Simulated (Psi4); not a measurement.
# UB97-3/STO-6G run of SnH3O (SMILES [OH][SnH2])

Aim: the energy difference between two shapes of SnH3O at UB97-3/STO-6G, from 2 runs. The job is set up through a Python script.

The results are computed with Psi4 1.11.

4 further runs of the same task are left out: 2 that didn't finish, 2 set aside as unsound or not needed.

## 1. The structure to begin with

The species is SnH3O (5 atoms), meant as a doublet with charge 0. SMILES: `[OH][SnH2]`. The coordinates come from a PBE0-D4/def2-TZVP relaxation. This is one conformer, not always the lowest.

Bond lengths: O1–Sn2 1.976 Å, O1–H3 0.960 Å, Sn2–H4 1.735 Å, Sn2–H5 1.722 Å. Angles: O1–Sn2–H4 106.9°, O1–Sn2–H5 101.9°, Sn2–O1–H3 113.3°, H4–Sn2–H5 111.7°.

## 2. Energy and gradient at UB97-3/STO-6G

h3osn.xyz reads:

```xyz
5
H3OSn
O      0.707400    -0.732900     0.861900
Sn     0.104500     0.308800    -0.705500
H      0.368600    -1.631300     0.873200
H     -1.606800     0.061300    -0.845900
H      0.476300     1.920400    -0.224900
```

calc.py reads:

```python
import psi4

psi4.set_memory('1600 MB')
psi4.set_num_threads(1)
psi4.set_output_file('run.log', False)

with open('h3osn.xyz') as f:
    atoms = ''.join(f.readlines()[2:])
mol = psi4.geometry('0 2\n' + atoms + '')

psi4.set_options(dict(basis='STO-6G', reference='uks', scf_type='pk'))

e = psi4.gradient("b97-3")
print('gradient / Eh bohr^-1')
print(e.np.round(6))
```

Started as:

```bash
$ python calc.py
```

run.log, cut to the lines that bear on the results:

```text
[...]
  Running in c1 symmetry.
[...]
  Nuclear repulsion =  156.040034920569610
[...]
  Multiplicity = 2
[...]
  Nalpha       = 31
  Nbeta        = 30
[...]
    Number of basis functions: 35
[...]
   @UKS iter   1: -6072.62049816667968   -2.48020e+00   1.43402e-02 DIIS/ADIIS
[...]
   @UKS iter  12: -6072.86444237864907    2.72848e-12   3.58420e-09 DIIS
[...]
   @S^2 Observed:                7.515379607E-01
[...]
    Orbital Energies [Eh]
    ---------------------
    Alpha Occupied:
       1A   -1030.843231     2A   -148.250784     3A   -142.506007
       4A   -142.505662     5A   -142.505481     6A    -26.351791
       7A    -25.123068     8A    -25.121981     9A    -25.121280
      10A    -19.173464    11A    -17.156440    12A    -17.156297
      13A    -17.155670    14A    -17.154972    15A    -17.154856
      16A     -3.864999    17A     -3.004350    18A     -3.001774
      19A     -3.000206    20A     -0.934538    21A     -0.561682
      22A     -0.559133    23A     -0.549541    24A     -0.546895
      25A     -0.545866    26A     -0.410728    27A     -0.336239
      28A     -0.263980    29A     -0.221070    30A     -0.185858
      31A     -0.095352
[...]
  @UKS Final Energy: -6072.86444237864907
   => Energetics <=
    Nuclear Repulsion Energy =            156.0400349205696102
    One-Electron Energy =               -8706.9269430876320257
    Two-Electron Energy =                2604.5862020632725944
    DFT Exchange-Correlation Energy =    -126.5637362748605028
    Empirical Dispersion Energy =           0.0000000000000000
    VV10 Nonlocal Energy =                  0.0000000000000000
    Total Energy =                      -6072.8644423786499829
[...]
 Multipole Moments:
 ------------------------------------------------------------------------------------
     Multipole            Electronic (a.u.)      Nuclear  (a.u.)        Total (a.u.)
 ------------------------------------------------------------------------------------
 L = 1.  Multiply by 2.5417464519 to convert [e a0] to [Debye]
 Dipole X            :         -0.1517422           -0.0201876           -0.1719298
 Dipole Y            :          2.1510781           -2.5293262           -0.3782481
 Dipole Z            :         -5.2684823            4.9142298           -0.3542524
 Magnitude           :                                                    0.5460094
[...]
  -Total Gradient:
     Atom            X                  Y                   Z
    ------   -----------------  -----------------  -----------------
       1       -0.024477847503    -0.068297796580     0.001613705622
       2        0.016612554572    -0.005594355896    -0.011965677773
       3        0.026594955048     0.055178305052     0.008244364056
       4       -0.026616563313    -0.005919560024    -0.003253482787
       5        0.007626250233     0.024917753822     0.006087081831
[...]
```

Standard output:

```text
gradient / Eh bohr^-1
[[-0.024478 -0.068298  0.001614]
 [ 0.016613 -0.005594 -0.011966]
 [ 0.026595  0.055178  0.008244]
 [-0.026617 -0.00592  -0.003253]
 [ 0.007626  0.024918  0.006087]]
```

It took 22 s on 1 thread of Intel Xeon Platinum 8259CL at 2.50GHz (Skylake/Cascade Lake), shared host; peak memory 0.29 GiB.

## 3. The distorted shape, same level

job.py reads:

```python
import psi4

psi4.set_memory(1600000000)
psi4.set_num_threads(1)
psi4.core.set_output_file('run.log', False)

m = psi4.geometry("""
0 2
O      0.706673    -0.711579     0.833304
Sn     0.085973     0.303430    -0.704117
H      0.374727    -1.634236     0.895804
H     -1.604231     0.051690    -0.847617
H      0.494469     1.944276    -0.243017
""")

psi4.set_options({
    'basis': 'STO-6G',
    'reference': 'uks',
    'scf_type': 'pk',
})

e = psi4.gradient('b97-3')
print('gradient / Eh bohr^-1')
print(e.np.round(6))
```

Started as:

```bash
$ python job.py
```

run.log, cut to the lines that bear on the results:

```text
[...]
  Running in c1 symmetry.
[...]
  Nuclear repulsion =  157.575948330708769
[...]
  Multiplicity = 2
[...]
  Nalpha       = 31
  Nbeta        = 30
[...]
    Number of basis functions: 35
[...]
   @UKS iter   1: -6072.63198695601477   -2.48545e+00   1.40102e-02 ADIIS/DIIS
[...]
   @UKS iter  12: -6072.86510445625663   -2.72848e-12   2.66899e-09 DIIS
[...]
   @S^2 Observed:                7.513548137E-01
[...]
  @UKS Final Energy: -6072.86510445625663
   => Energetics <=
    Nuclear Repulsion Energy =            157.5759483307087692
    One-Electron Energy =               -8709.9927990999349277
    Two-Electron Energy =                2606.1131066695043046
    DFT Exchange-Correlation Energy =    -126.5613603565343084
    Empirical Dispersion Energy =           0.0000000000000000
    VV10 Nonlocal Energy =                  0.0000000000000000
    Total Energy =                      -6072.8651044562566312
[...]
 Multipole Moments:
 ------------------------------------------------------------------------------------
     Multipole            Electronic (a.u.)      Nuclear  (a.u.)        Total (a.u.)
 ------------------------------------------------------------------------------------
 L = 1.  Multiply by 2.5417464519 to convert [e a0] to [Debye]
 Dipole X            :         -0.2909007            0.0995167           -0.1913839
 Dipole Y            :          2.0542974           -2.4511592           -0.3968618
 Dipole Z            :         -5.1570690            4.8574486           -0.2996204
 Magnitude           :                                                    0.5328221
[...]
  -Total Gradient:
     Atom            X                  Y                   Z
    ------   -----------------  -----------------  -----------------
       1       -0.017642541433    -0.035785245507    -0.006887244492
       2        0.012174087008    -0.016393542358    -0.003642744827
       3        0.016329062504     0.027127272846     0.007928411152
       4       -0.021804718475    -0.006157637638    -0.003593455794
       5        0.010349235298     0.031109313358     0.006785921366
[...]
```

The script printed:

```text
gradient / Eh bohr^-1
[[-0.017643 -0.035785 -0.006887]
 [ 0.012174 -0.016394 -0.003643]
 [ 0.016329  0.027127  0.007928]
 [-0.021805 -0.006158 -0.003593]
 [ 0.010349  0.031109  0.006786]]
```

Run time: 22 s. Hardware: 1 thread of Intel Xeon Platinum 8259CL at 2.50GHz (Skylake/Cascade Lake), shared host; peak memory 0.28 GiB.

## 4. Summary of results

At UB97-3/STO-6G:

```
                                           quantity           value
                          first shape: total energy  -6072.86444 Eh
                         first shape: dipole moment          1.39 D
    first shape: HOMO energy (highest over α and β)        -2.59 eV
     first shape: LUMO energy (lowest over α and β)         0.77 eV
                                  first shape: ⟨S²⟩           0.752
              first shape: largest force on an atom      3.732 eV/Å
                      distorted shape: total energy  -6072.86510 Eh
                     distorted shape: dipole moment          1.35 D
distorted shape: HOMO energy (highest over α and β)        -2.47 eV
 distorted shape: LUMO energy (lowest over α and β)         0.90 eV
                              distorted shape: ⟨S²⟩           0.751
          distorted shape: largest force on an atom      2.082 eV/Å
             energy change with the atoms displaced       -0.018 eV
```

What this shows: With the atoms displaced the energy falls by 0.02 eV (0.4 kcal/mol). The first shape isn't relaxed at this level, so the change isn't measured from a minimum. The minimal basis adds a large error of its own. The largest force (first shape) is 3.73 eV/Å: the shape isn't a stationary point for this species at this level. Relativity is left out (first shape) although the molecule holds a heavy atom. Relativity is left out (distorted shape) although the molecule holds a heavy atom.
